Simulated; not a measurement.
# EuN (zincblende): the equilibrium volume, part 3 of 3

Aim: the volume at which the pressure of EuN (zincblende) vanishes. This structure was made by substitution into a known type, so it needn't be the compound's stable form.

DFT PBE+U (U_eff = 6 eV on Eu 4f), scalar-relativistic, plane waves, PAW. Earlier steps stand in the parts before.

### 5 Volume 19.499 Å³/atom

Input file input.yaml:

```yaml
crystal:
  lattice:
    - [0.0, 2.6915749615, 2.6915749615]
    - [2.6915749615, 0.0, 2.6915749615]
    - [2.6915749615, 2.6915749615, 0.0]
  atoms:
    - { symbol: Eu, position: [0.0, 0.0, 0.0], spin: 6.47 }
    - { symbol: "N", position: [0.25, 0.25, 0.25] }
basis:
  ecutwfc: 420
  ecutrho_ratio: 4
kpoints:
  mp_grid: { grid: [10, 10, 10] }
hamiltonian:
  xc: pbe
  hubbard:
    sites:
      - { species: Eu, l: f, u_eff: 6.0, starting_ns: start.occupation_matrices }
    ns_hold: { iters: 6 }
scf:
  occupations: { method: gaussian, width: 0.05 }
  lower_state_search: "off"
output:
  forces: true
  stress: true
  eigenvalues: true
  populations: true
  hubbard: { sites: [{ species: Eu, l: f }] }
magnetization:
  spin_polarized: true
```

start.occupation_matrices holds the open shells' occupation matrices from the neighbouring geometry.

Started as:

```bash
> dft run input.yaml --threads 2 --pin off --max-ram 2662MiB --backend cpu --events-out ev --progress --plain --runs-dir out
```

Output:

```text
Warning: crystal.symmetry: narrowed to the stabiliser of the occupation matrices — unitary ops 24 → 8; lowered by the specified shell (site 0, l: f); largest admitted image defect 1.3e-15, smallest excluded 9.4e-1 — at a splitting's scale: the group the occupation matrices' own texture admits
Warning: RAYON_NUM_THREADS=2 ignored (pool sized by the plan → 2); use --threads N
Eu: projections on atomic orbitals take those of the free atom [Kr 4d10] 4f7 5s2 5p6 5d0 6s2, of charge +0.00 (hamiltonian.pseudopotentials.projection_atoms); the dataset's partial waves leave at most 1.0e-3 of an orbital's norm unspanned inside its sphere
N: projections on atomic orbitals take those of the free atom [He] 2s2 2p3, of charge +0.00 (hamiltonian.pseudopotentials.projection_atoms); the dataset's partial waves leave at most 9.3e-9 of an orbital's norm unspanned inside its sphere
hamiltonian.hubbard.sites[].starting_ns: atoms 0 take their starting occupation matrices from start.occupation_matrices, whose run converged (SHA-256 )
Engine: dft, aarch64-unknown-linux-gnu
Pseudopotentials: kind: paw
Pseudopotential: Eu, paw, valence charge 17, recommended cutoff 420 eV (normal), Eu.paw
Pseudopotential: N, paw, valence charge 5, recommended cutoff 420 eV (normal), N.paw
Functional definition: PBE
  parameter kappa = 0.804
  parameter beta = 0.06672455060314922
  exchange = pbe_x(kappa = kappa, mu = beta*pi^2/3)
  correlation = pbe_c(beta = beta)
Crystal: 2 atoms, lattice volume = 38.999 Å³
Basis set: ecut = 420 eV, 749 PW (Γ), exchange–correlation on 54×54×54 points (8 copies of the dense FFT grid, shifted against one another)
Bands: 19, of which v1, the nominal top of the filled ones, is band 11 counted from 1 (10 counted from 0)
Symmetry: 8 space group operations
k-points: 102 of 1000 (time reversal used)
Non-local potential: Eu, projectors of the file, l = 0: 3, l = 1: 2, l = 2: 2, l = 3: 3
Non-local potential: N, projectors of the file, l = 0: 2, l = 1: 2, l = 2: 1
PAW form: soft (Blöchl's): semilocal exchange-correlation on the pseudo side does not see the compensation charge
PAW one-centre angular grid: Eu, 590 points (default); XC on 64 Gauss nodes
PAW one-centre angular grid: N, 110 points (default); XC on 64 Gauss nodes
Initial density: superposition of atomic densities (chi_scale 0.1, normalization cell)
Starting moments: Σ|m| = 6.47 μB on 1 of 2 sites
Initial wavefunctions: pseudopotential atomic-orbital guess
Functional: x = pbe(κ = 0.804, μ = 0.2195149727645171), c = pbe(β = 0.06672455060314922)
SCF iter   1: F=—  HF=-9152.526559 eV  |F-HF|=—  |Δ(HF+E_count)|=         —  Δρ=2.77e-1 (↑2.15e-1 ↓2.77e-1)  dr2=1.74e1  dr2_m=1.91e1  M=6.000 μB ∫|m|=6.242 μB  β_m=1.00  ethr=3.10e-3  ⟨swp⟩=5.7  Hψ=18025  notcnv=0
preconditioner: auto → none  [insulator: Δε(μ)=3.201 eV  Ē_g=14.410 eV  σ=0.050 eV  W_gap=1.00  n_scr=14 (ndim 8)  ℏωp=26.6 eV  f_vac=0.000  D(μ)=0.00/eV (n_scr^D=0)  ε∞_Penn≈4.4]
SCF iter   2: F=—  HF=-9143.421572 eV  |F-HF|=—  |Δ(HF+E_count)|=    9.10e0  Δρ=6.72e-2 (↑6.72e-2 ↓5.13e-2)  dr2=1.95e0  dr2_m=7.55e-1  M=6.264 μB ∫|m|=6.526 μB  β_m=1.00  ethr=3.10e-3  ⟨swp⟩=3.9  Hψ=11665  notcnv=0  defer=244
preconditioner: auto → Kerker (q_TF=auto, 2.480 Å⁻¹)  [metal: Δε(μ)=0.002 eV  Ē_g=13.099 eV  σ=0.050 eV  W_gap=0.02  n_scr=14 (ndim 8)  ℏωp=26.6 eV  f_vac=0.000  D(μ)=5.41/eV (n_scr^D=64)]
spin=Collinear: Kerker preconditioning applied to the charge; magnetization (m = ρ↑ − ρ↓) channel mixes plain (no charge-response kernel on spin).
SCF iter   3: F=—  HF=-9145.474927 eV  |F-HF|=—  |Δ(HF+E_count)|=    2.05e0  Δρ=3.50e-2 (↑3.50e-2 ↓1.50e-2)  dr2=7.35e-1  dr2_m=8.46e-2  M=6.000 μB ∫|m|=6.234 μB  β_m=0.30  ethr=3.10e-3  ⟨swp⟩=3.9  Hψ=9284  notcnv=0  defer=134
SCF iter   4: F=—  HF=-9148.485753 eV  |F-HF|=—  |Δ(HF+E_count)|=    3.01e0  Δρ=2.71e-2 (↑2.71e-2 ↓2.00e-2)  dr2=8.71e-1  dr2_m=9.61e-3  M=6.063 μB ∫|m|=6.458 μB  β_m=1.00  ethr=3.10e-3  ⟨swp⟩=2.9  Hψ=8117  notcnv=0  defer=223
SCF iter   5: F=—  HF=-9149.936683 eV  |F-HF|=—  |Δ(HF+E_count)|=    1.45e0  Δρ=8.52e-3 (↑6.69e-3 ↓8.52e-3)  dr2=6.78e-2  dr2_m=3.88e-3  M=6.000 μB ∫|m|=6.333 μB  β_m=0.30  ethr=3.10e-3  ⟨swp⟩=2.6  Hψ=7537  notcnv=0  defer=131
SCF iter   6: F=—  HF=-9150.457143 eV  |F-HF|=—  |Δ(HF+E_count)|=   5.20e-1  Δρ=6.43e-3 (↑3.23e-3 ↓6.43e-3)  dr2=1.31e-2  dr2_m=5.03e-3  M=6.000 μB ∫|m|=6.308 μB  β_m=0.30  ethr=3.08e-4  ⟨swp⟩=2.0  Hψ=7541  notcnv=0  defer=130
Mixer restart at iter 6: flushing history
spin-set hold released at iteration 6 (site moments contracting): the magnetisation degrees of freedom join the quasi-Newton model from the next iteration; the mixer history was flushed
SCF iter   7: F=—  HF=-9150.697844 eV  |F-HF|=—  |Δ(HF+E_count)|=   2.41e-1  Δρ=5.53e-3 (↑3.02e-3 ↓5.53e-3)  dr2=5.35e-3  dr2_m=5.37e-3  M=6.000 μB ∫|m|=6.297 μB  β_m=0.30  ethr=5.96e-5  ⟨swp⟩=2.1  Hψ=7547  notcnv=0  defer=130
Mixer restart at iter 7: flushing history
SCF iter   8: F=—  HF=-9150.927237 eV  |F-HF|=—  |Δ(HF+E_count)|=         —  Δρ=2.76e-3 (↑2.70e-3 ↓2.76e-3)  dr2=7.71e-4  dr2_m=2.55e-3  M=6.000 μB ∫|m|=6.287 μB  β_m=0.30  ethr=2.43e-5  ⟨swp⟩=2.6  Hψ=8003  notcnv=0  defer=131
SCF iter   9: F=—  HF=-9150.929427 eV  |F-HF|=—  |Δ(HF+E_count)|=   2.19e-3  Δρ=2.19e-3 (↑2.19e-3 ↓2.04e-3)  dr2=5.66e-4  dr2_m=1.52e-3  M=6.000 μB ∫|m|=6.285 μB  β_m=0.65  ethr=3.50e-6  ⟨swp⟩=2.0  Hψ=4190  notcnv=0  defer=131
SCF iter  10: F=—  HF=-9150.932219 eV  |F-HF|=—  |Δ(HF+E_count)|=   2.79e-3  Δρ=2.50e-4 (↑2.14e-4 ↓2.50e-4)  dr2=8.05e-5  dr2_m=1.24e-6  M=6.000 μB ∫|m|=6.280 μB  β_m=0.73  ethr=2.57e-6  ⟨swp⟩=2.0  Hψ=7027  notcnv=0  defer=131
SCF iter  11: F=—  HF=-9150.932276 eV  |F-HF|=—  |Δ(HF+E_count)|=   5.67e-5  Δρ=2.47e-4 (↑2.47e-4 ↓1.41e-4)  dr2=7.54e-5  dr2_m=1.76e-6  M=6.000 μB ∫|m|=6.278 μB  β_m=0.70  ethr=3.66e-7  ⟨swp⟩=2.0  Hψ=5118  notcnv=0  defer=131
SCF iter  12: F=—  HF=-9150.932284 eV  |F-HF|=—  |Δ(HF+E_count)|=   8.21e-6  Δρ=7.58e-5 (↑7.58e-5 ↓5.91e-5)  dr2=8.05e-6  dr2_m=4.07e-7  M=6.000 μB ∫|m|=6.279 μB  β_m=0.85  ethr=3.43e-7  ⟨swp⟩=2.1  Hψ=5129  notcnv=0  defer=131
SCF iter  13: F=—  HF=-9150.932290 eV  |F-HF|=—  |Δ(HF+E_count)|=   5.82e-6  Δρ=3.24e-5 (↑3.24e-5 ↓2.59e-5)  dr2=1.99e-6  dr2_m=1.76e-8  M=6.000 μB ∫|m|=6.278 μB  β_m=0.92  ethr=3.66e-8  ⟨swp⟩=2.4  Hψ=4893  notcnv=0  defer=131
iter 14 met the thresholds in force, and the SCF goes on: an eigenvalue changes by 0.33 meV, over its tolerance of 0.07 meV (output.eigenvalues, Limitations)
SCF iter  14: F=-9150.932291 eV  HF=-9150.932291 eV  |F-HF|=3.48e-8  |Δ(HF+E_count)|=   1.28e-6  Δρ=8.50e-6 (↑8.50e-6 ↓5.59e-6)  dr2=5.95e-8  dr2_m=4.57e-9  M=6.000 μB ∫|m|=6.278 μB  β_m=0.96  ethr=4.55e-10  ⟨swp⟩=9.0  Hψ=23421  notcnv=0
iter 15 met the thresholds in force, and the SCF goes on: an eigenvalue changes by 0.41 meV, over its tolerance of 0.07 meV (output.eigenvalues, Limitations)
SCF iter  15: F=-9150.932291 eV  HF=-9150.932291 eV  |F-HF|=6.27e-9  |Δ(HF+E_count)|=   5.09e-8  Δρ=3.69e-6 (↑3.69e-6 ↓3.56e-6)  dr2=1.19e-8  dr2_m=1.79e-9  M=6.000 μB ∫|m|=6.278 μB  β_m=1.00  ethr=2.71e-10  ⟨swp⟩=3.2  Hψ=13987  notcnv=0
Mixer restart at iter 15: flushing history
SCF iter  16: F=-9150.932291 eV  HF=-9150.932291 eV  |F-HF|=3.67e-8  |Δ(HF+E_count)|=   1.53e-8  Δρ=6.84e-6 (↑6.84e-6 ↓3.30e-6)  dr2=3.22e-8  dr2_m=1.95e-9  M=6.000 μB ∫|m|=6.278 μB  ethr=5.42e-11  ⟨swp⟩=3.3  Hψ=14635  notcnv=0
SCF 1 converged in 16 iterations: F = -9150.932291 eV  dr2 = 3.22e-8
SCF converged after 16 iterations
an eigenvalue changed by more than its tolerance at an iteration that met the thresholds in force, so the SCF went on 2 times, its first undamped step at iteration 15: the last check found none over its tolerance
Magnetization: 6.0000 μB (14.0000 up, 8.0000 down)
Absolute magnetization: 6.2784 μB (∫|ρ↑−ρ↓|, with the PAW one-centre terms)
Spin contamination: 0.0312 ħ² per cell (⟨S²⟩ above its minimum at these occupations)
Per-site moments (μB) at R_I (Å): [(5.877997589472704, 0.9615260708002632), (-0.13496624060621562, 0.9615260708002632)]
Free energy (F): -9150.932291 eV
Harris-Foulkes:  -9150.932291 eV  (|F-HF|=3.67e-8)
Internal energy: -9150.932291 eV  (E = F + TS)
E sigma→0 (E₀):  -9150.932291 eV
Fermi energy:    10.728567 eV
--- Per-component energies (eV) ---
  E_band       = -28.213589
  E_kinetic    = 502.056798
  E_local      = -2071.431176  (includes V_loc(G=0)·N_el)
  E_nonlocal   = 469.009070
  E_hartree    = 794.098660
  E_xc         = -248.758620
  E_vxc        = -293.750893  (∫ρ·V_xc dr)
  E_hubbard    = 0.400080  (on-site DFT+U / exact-exchange correction)
  E_vhub       = -17.417352  (the Hubbard potential's part of the band-sum identity)
  E_paw        = -6488.480622  (= ΣΔE_a)
  E_vpaw       = -204.885311  (= ΣTr[D̂ρ^β])
  E_aug_tail   = 0.000092  (compensation charges beyond the density's cutoff)
  E_ewald      = -2107.826571
  E_smearing   = -0.000000  (= −TS)
  E_closure    = 0.000000  (closes the sum)
  Σ components = -9150.932291   (vs F -9150.932291, Δ=0.00e0)
--- Specified on-site occupations, and those of the state reported ---
  electrons in the specified blocks: 6.0733 specified, 6.0725 found
  site 0 (l=f) ↑: largest change of an orbital's occupation 0.0016; electrons 6.0252 specified, 6.0235 found; spectral distance 0.0016
  site 0 (l=f) ↓: largest change of an orbital's occupation 0.0002; electrons 0.0480 specified, 0.0490 found; spectral distance 0.0004
--- Forces (eV/Å), atoms counted from 1 ---
  atom   1  Eu     0.00000000    -0.00000000     0.00000000
  atom   2  N     -0.00000000     0.00000000     0.00000000
  max |Σ_I F_I| component: 1.67e-16 eV/Å
--- Stress (GPa, compression-positive) ---
       -0.189348       0.000000       0.000000
        0.000000      -0.189348       0.000000
        0.000000       0.000000       0.360228
  P = ⅓ Tr σ = -0.0062 GPa (-0.062 kbar)
--- Band table (eV; the first three rows and the last of 204) ---
  k-point 0 ↑: bands = ["-31.1668", "-9.3642", "-9.3603", "-9.3603", "-1.6879", "4.8642", "4.8642", "5.0383", "5.2085", "5.3846", "5.3846", "8.5921", "8.5921", "8.6077", "11.1579", "12.1635", "15.2192", "15.2378", "18.5955"]
  k-point 1 ↑: bands = ["-31.1624", "-9.4429", "-9.3715", "-9.3690", "-1.5894", "4.8680", "4.8713", "5.0472", "5.2170", "5.3706", "5.3814", "8.4468", "8.6548", "8.6766", "11.1579", "12.6161", "15.0661", "15.0833", "18.3411"]
  k-point 2 ↑: bands = ["-31.1506", "-9.6460", "-9.3942", "-9.3915", "-1.3518", "4.8797", "4.8900", "5.0608", "5.2373", "5.3413", "5.3744", "8.2742", "8.8044", "8.8501", "11.1544", "13.5913", "14.8572", "14.8735", "17.8344"]
  k-point 101 ↓: bands = ["-28.4329", "-8.4555", "-7.6671", "-7.6671", "-0.3975", "7.6973", "10.2564", "10.2564", "13.0479", "14.5734", "14.7896", "15.6774", "15.6774", "15.7996", "15.7996", "15.8195", "16.3523", "17.8516", "18.4789"]
Occupation matrices written to <dir>
--- Löwdin populations: 2 sites ---
  site symbol       q [e]    m [muB]
     0     Eu     16.3984     6.1204
     1      N      5.5434    -0.1528
  spilling = 0.002641 (of n_electrons = 22.000000)
--- Occupation matrices: 1 shell (run DFT+U table (all-electron-ortho-atomic); ε = 1.78e-3) ---
  Eu0 f_4F: site group Td (-43m)
  Eu0 f_4F up     Tr n = 6.0235  λ = 0.056 0.992 0.995 0.995 0.995 0.996 0.996  [z(x2-y2) 1.00 (T1 1.00) T1(1.00) | xyz 1.00 (A1 1.00) A1(1.00) | 5× z3 0.20 (T2 0.60) T2(0.60)]
  Eu0 f_4F dn     Tr n = 0.0490  λ = 0.005 0.005 0.005 0.008 0.008 0.009 0.010  [3× z3 0.33 (T2 1.00) T2(1.00) | 4× z(x2-y2) 0.25 (T1 0.75) T1(0.75)]
  specified occupation → Eu0 f_4F up: matrix, ‖Δ‖_F = 0.0016, Tr Δ = +0.0017, displaced = 0.0009, d_λ = 0.0016; orbital distance = 0.0000
  specified occupation → Eu0 f_4F dn: matrix, ‖Δ‖_F = 0.0004, Tr Δ = -0.0010, displaced = 0.0005, d_λ = 0.0004; orbital distance = 0.0000
  Tr n, λ and their labels are of the run-group-symmetrised matrices; stabiliser: 8 of 48 elements of G0×{1,Θ} (closed), max defect 2.6e-15 at τ = 3.8e-4
```

Wall time 20 s (2 threads of Arm Neoverse V1, shared host); peak memory 0.46 GiB.

Result: volume 19.499 Å³/atom, pressure -0.01 GPa, gap on the mesh 0.64 eV, spin moments in the atoms' spheres Eu 5.88; N -0.13 μB.

### 6 The way to zero pressure

```
step  level      mesh  relaxed  volume (Å³/atom)  pressure (GPa)
   2  PBE+U     4×4×4  nothing            20.149           -3.36
   3  PBE+U  10×10×10  nothing            20.149           -3.12
   4  PBE+U  10×10×10  nothing            19.731           -1.17
   5  PBE+U  10×10×10  nothing            19.499           -0.01
```

How the cell compares, before and after:

| cell as typed | before | after | change |
| --- | --- | --- | --- |
| a (Å) | 3.848 | 3.806 | -1.1 % |
| b (Å) | 3.848 | 3.806 | -1.1 % |
| c (Å) | 3.848 | 3.806 | -1.1 % |
| volume (Å³/atom) | 20.149 | 19.499 | -3.2 % |
| shortest distance (Å) | 2.357 | 2.331 | -1.1 % |
| space group | F-43m | F-43m | same |

### 7 Results

The summary covers parts 1 to 3. Changes of volume or cell count from the first structure of part 1.

| quantity | value |
| --- | --- |
| volume | 19.499 Å³/atom |
| pressure | -0.01 GPa |
| conventional cell | a = 5.383 Å, b = 5.383 Å, c = 5.383 Å, α = 90.00°, β = 90.00°, γ = 90.00° |
| gap on the mesh | 0.64 eV |
| spin moments in spheres | Eu 5.88; N -0.13 μB |

What this shows: Over the 4 runs shown the cell moved from 20.15 to 19.50 Å³/atom, a change of -3.2 %, where the pressure is zero within 0.01 GPa. A non-hydrostatic stress of up to 0.4 GPa is left, since the cell's shape wasn't relaxed in this state. With a Hubbard U or exact exchange the result depends on the state in which the open shell ends, and a lower one can't be excluded. Spin–orbit coupling is left out, though the cell holds Eu; it splits the 4f levels.
